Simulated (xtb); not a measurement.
# C2H6ClFSi (SMILES FC[SiH2]CCl), step by step, part 2 of 2

xtb 6.7.1.

## 3. The harmonic vibrations at GFN2-xTB (ALPB phenol) (run 2)

File xtb.inp:

```
$chrg 0
$spin 0
$end
```

File start.xyz:

```xyz
11
start
F     -2.185725     0.436560     0.141599
C     -1.079067     1.048192    -0.453547
Si     0.299551    -0.253308    -0.778838
C      0.841660    -0.946469     0.925458
Cl     1.625588     0.347222     1.900991
H     -1.454237     1.506029    -1.369491
H     -0.771810     1.836620     0.236087
H     -0.268287    -1.366292    -1.540401
H      1.414340     0.440502    -1.418924
H      1.574911    -1.743587     0.838602
H      0.003077    -1.305458     1.518473
```

Command:

```bash
$ xtb start.xyz --hess --gfn 2 --alpb phenol --input xtb.inp -P 1 | tee xtb.out
```

Log (excerpt; [...] marks lines left out):

```text
* xtb version 6.7.1
[...]
      * Solvation model:               ALPB
        Solvent                        phenol
[...]
        Solvent mass                       9.4110E+01 g/mol
[...]
          :  # basis functions                  38          :
[...]
          :  # electrons                        32          :
[...]
          :  Hamiltonian                  GFN2-xTB          :
[...]
          :  net charge                          0          :
          :  unpaired electrons                  0          :
[...]
   *** convergence criteria satisfied after 14 iterations ***
[...]
         ::                     SUMMARY                     ::
         :::::::::::::::::::::::::::::::::::::::::::::::::::::
         :: total energy             -18.343148307379 Eh    ::
         :: total w/o Gsasa/hb       -18.341512911939 Eh    ::
         :: gradient norm              0.000037948652 Eh/a0 ::
         :: HOMO-LUMO gap              5.540254039205 eV    ::
         ::.................................................::
         :: SCC energy               -18.459843808879 Eh    ::
         :: -> isotropic ES            0.045144791560 Eh    ::
         :: -> anisotropic ES         -0.002707152031 Eh    ::
         :: -> anisotropic XC          0.000315344725 Eh    ::
         :: -> dispersion             -0.006481761075 Eh    ::
         :: -> Gsolv                  -0.013385249431 Eh    ::
         ::    -> Gelec               -0.011749853992 Eh    ::
         ::    -> Gsasa               -0.003970075921 Eh    ::
         ::    -> Ghb                 -0.000093007343 Eh    ::
         ::    -> Gshift               0.002427687824 Eh    ::
[...]
        16        2.0000           -0.4087142             -11.1217 (HOMO)
        17                         -0.2051093              -5.5813 (LUMO)
[...]
molecular dipole:
                 x           y           z       tot (Debye)
 q only:        0.540      -0.542      -1.619
   full:        0.501      -0.319      -1.038       3.040
molecular quadrupole (traceless):
[...]
          | TOTAL ENERGY              -18.343148308627 Eh   |
          | TOTAL ENTHALPY            -18.262352549844 Eh   |
          | TOTAL FREE ENERGY         -18.303453787521 Eh   |
          | GRADIENT NORM               0.000039786084 Eh/α |
[...]
```

Standard error:

```text
normal termination of xtb
```

It also wrote vibspectrum:

```text
$vibrational spectrum
#  mode     symmetry     wave number   IR intensity    selection rules
#                         cm**(-1)      (km*mol⁻¹)        IR
     1                      -0.00         0.00000          -
     2                      -0.00         0.00000          -
     3                      -0.00         0.00000          -
     4                       0.00         0.00000          -
     5                       0.00         0.00000          -
     6                       0.00         0.00000          -
     7        a             42.12         4.98901         YES
     8        a             74.91         7.38137         YES
     9        a            124.22         2.39683         YES
    10        a            195.61         5.42460         YES
    11        a            272.63        16.35823         YES
    12        a            469.61        71.62231         YES
    13        a            560.38        15.80982         YES
    14        a            627.65        38.67954         YES
    15        a            647.60        42.78696         YES
    16        a            684.94        81.65929         YES
    17        a            703.64        64.73844         YES
    18        a            746.39        96.51546         YES
    19        a            755.74        96.08677         YES
    20        a            771.91       286.84770         YES
    21        a            977.96        65.21895         YES
    22        a           1090.47        10.08677         YES
    23        a           1187.26         2.77196         YES
    24        a           1193.66        24.51813         YES
    25        a           1265.57         1.03627         YES
    26        a           1417.99         8.05425         YES
    27        a           1427.74         6.71668         YES
    28        a           2269.19       317.49252         YES
    29        a           2291.83       215.65473         YES
    30        a           2968.75        37.31389         YES
    31        a           2981.06        21.61897         YES
    32        a           2991.47         3.39809         YES
    33        a           3007.73         3.37101         YES
$end
```

Wall time 0.31 s (1 thread of Intel Xeon 6975P-C (Granite Rapids), shared host).

## 4. Vibrational wavenumbers at GFN2-xTB (ALPB phenol) (run 3)

File .CHRG:

```
0
```

File .UHF:

```
0
```

File xcontrol:

```
$thermo
   temp=50.0,100.0,200.0,300.0,400.0,500.0
$end
```

File input.xyz:

```xyz
11
C2H6ClFSi
F     -2.18572     0.43656     0.14160
C     -1.07907     1.04819    -0.45355
Si     0.29955    -0.25331    -0.77884
C      0.84166    -0.94647     0.92546
Cl     1.62559     0.34722     1.90099
H     -1.45424     1.50603    -1.36949
H     -0.77181     1.83662     0.23609
H     -0.26829    -1.36629    -1.54040
H      1.41434     0.44050    -1.41892
H      1.57491    -1.74359     0.83860
H      0.00308    -1.30546     1.51847
```

Command:

```bash
$ xtb input.xyz --gfn 2 --input xcontrol --alpb phenol --hess -P 1 | tee run.log
```

Log (excerpt; [...] marks lines left out):

```text
* xtb version 6.7.1
[...]
      * Solvation model:               ALPB
        Solvent                        phenol
[...]
        Solvent mass                       9.4110E+01 g/mol
[...]
          :  # basis functions                  38          :
[...]
          :  # electrons                        32          :
[...]
          :  Hamiltonian                  GFN2-xTB          :
[...]
          :  net charge                          0          :
          :  unpaired electrons                  0          :
[...]
   *** convergence criteria satisfied after 14 iterations ***
[...]
         ::                     SUMMARY                     ::
         :::::::::::::::::::::::::::::::::::::::::::::::::::::
         :: total energy             -18.343148307010 Eh    ::
         :: total w/o Gsasa/hb       -18.341512919468 Eh    ::
         :: gradient norm              0.000041272742 Eh/a0 ::
         :: HOMO-LUMO gap              5.540236303940 eV    ::
         ::.................................................::
         :: SCC energy               -18.459844214830 Eh    ::
         :: -> isotropic ES            0.045144514790 Eh    ::
         :: -> anisotropic ES         -0.002707130494 Eh    ::
         :: -> anisotropic XC          0.000315216825 Eh    ::
         :: -> dispersion             -0.006481763895 Eh    ::
         :: -> Gsolv                  -0.013385165939 Eh    ::
         ::    -> Gelec               -0.011749778398 Eh    ::
         ::    -> Gsasa               -0.003970070199 Eh    ::
         ::    -> Ghb                 -0.000093005166 Eh    ::
         ::    -> Gshift               0.002427687824 Eh    ::
[...]
        16        2.0000           -0.4087138             -11.1217 (HOMO)
        17                         -0.2051096              -5.5813 (LUMO)
[...]
molecular dipole:
                 x           y           z       tot (Debye)
 q only:        0.540      -0.542      -1.619
   full:        0.501      -0.319      -1.038       3.040
molecular quadrupole (traceless):
[...]
          | TOTAL ENERGY              -18.343148308258 Eh   |
          | TOTAL ENTHALPY            -18.251951368615 Eh   |
          | TOTAL FREE ENERGY         -18.333674431347 Eh   |
          | GRADIENT NORM               0.000043020065 Eh/α |
[...]
```

Standard error:

```text
normal termination of xtb
```

It took 0.38 s on 1 thread of Intel Xeon 6975P-C (Granite Rapids), shared host.

## 5. What came out

What follows sums up all 2 parts.

```
                                       quantity          value
       run 1, GFN2-xTB: total energy at the end   -18.34315 Eh
                 run 1, GFN2-xTB: dipole moment         3.04 D
                   run 1, GFN2-xTB: HOMO energy      -11.12 eV
                   run 1, GFN2-xTB: LUMO energy       -5.58 eV
                 run 1, GFN2-xTB: HOMO–LUMO gap        5.54 eV
             run 1, GFN2-xTB: dispersion energy  -17.02 kJ/mol
    run 1, GFN2-xTB: solvent term in the energy   -35.1 kJ/mol
run 1, GFN2-xTB: mean polarisability (D4 model)     68.0 bohr³
    run 2, GFN2-xTB: lowest harmonic wavenumber        42 cm⁻¹
   run 2, GFN2-xTB: highest harmonic wavenumber      3008 cm⁻¹
             run 2, GFN2-xTB: zero-point energy   189.9 kJ/mol
```

**Reading.** The optimisation (run 1, GFN2-xTB) took 11 steps and changed the energy by -0.010 eV. All 27 modes (run 2, GFN2-xTB) are real, so the shape is a minimum at this level. All 27 modes (run 3, GFN2-xTB) are real, so the shape is a minimum at this level.
